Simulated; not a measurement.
This script for a single point from an input written key by key of GaH2O2, SMILES [OH][Ga][OH] with the DFT code, driven from Python holds a mistake.

`gah2o2.yaml`
```yaml
crystal:
  periodic: [false, false, false]
  atoms:
    - { symbol: O, position_ang: [-0.1981, -0.6034, -1.5851] }
    - { symbol: Ga, position_ang: [-0.0923, -0.8108, 0.2901] }
    - { symbol: O, position_ang: [0.5127, 0.1744, 1.5399] }
    - { symbol: H, position_ang: [-0.7913, 0.1636, -1.2978] }
    - { symbol: H, position_ang: [0.619, 1.0025, 1.0115] }
magnetization:
  spin_polarized: true
  initial_magnetization: 1
basis:
  gaussian: { orbitals: def2-SVP }
hamiltonian:
  xc: { name: wB97M-V }
scf:
  xc: pbe0
```

Script `gah2o2.py`:
```python
"""GaH2O2 through the session interface."""

import dft

session = dft.Session.from_deck("gah2o2.yaml")
r = session.plan(threads=1).execute().report

print("reference energy %16.6f eV" % r["reference_energy_ev"])
print("total energy     %16.6f eV" % r["free_energy_ev"])
print("occupied orbitals outside the frozen core (up, down):", r["n_occupied"], " frozen:", r["n_frozen"], " virtual:", r["n_virtual"])
symbols = ["O", "Ga", "O", "H", "H"]
state = r["mean_field"]["state"]
print(f"mean field: {state['energy']['hartree']:.7f} Ha, <S^2> = {abs(state['spin_squared']):.4f}, stability: {state.get('stability', {}).get('kind')}")
```

```console
$ python gah2o2.py
Traceback (most recent call last):
  File "gah2o2.py", line 5, in <module>
    session = dft.Session.from_deck("gah2o2.yaml")
dft.RefusalError: YAML parse error: error: line 17 column 3: unknown field `xc`, expected one of max_iter, algorithm, n_extra_bands, self_checks, convergence, lower_state_search, omitted_lower_state_checks, lower_solution_reach, mixing, occupations, eigensolver, initial_density, exx
  --> <input>:17:3
   |
15 |   xc: { name: wB97M-V }
16 | scf:
17 |   xc: pbe0
   |   ^ unknown field `xc`, expected one of max_iter, algorithm, n_extra_bands, self_checks, convergence, lower_state_search, omitted_lower_state_checks, lower_solution_reach, mixing, occupations, eigensolver, initial_density, exx
$ echo $?
1
```

What is wrong, and how is it mended?

The fault: key in wrong section. The change:

```diff
--- gah2o2.yaml
+++ gah2o2.yaml
@@ -16,2 +15,0 @@
-scf:
-  xc: pbe0
```

After the fix:

```console
$ python gah2o2.py
reference energy    -56489.995414 eV
total energy        -56489.995414 eV
occupied orbitals outside the frozen core (up, down): [25, 24]  frozen: 0  virtual: [45, 46]
mean field: -2075.9690412 Ha, <S^2> = 0.7544, stability: minimum
```

What to keep in mind:
- Total energies depend on the basis set; only differences at equal settings carry meaning.
- The geometry is a force-field or estimated start, not a minimum of this method, and the basis set is short of its limit.
- The species is open-shell (spin multiplicity 2).
- The whole script took 14 s on 1 thread of Arm Neoverse V1 (shared host), peak memory 0.33 GiB.

(Lines on the test bed's own set-up are left out of the output.)
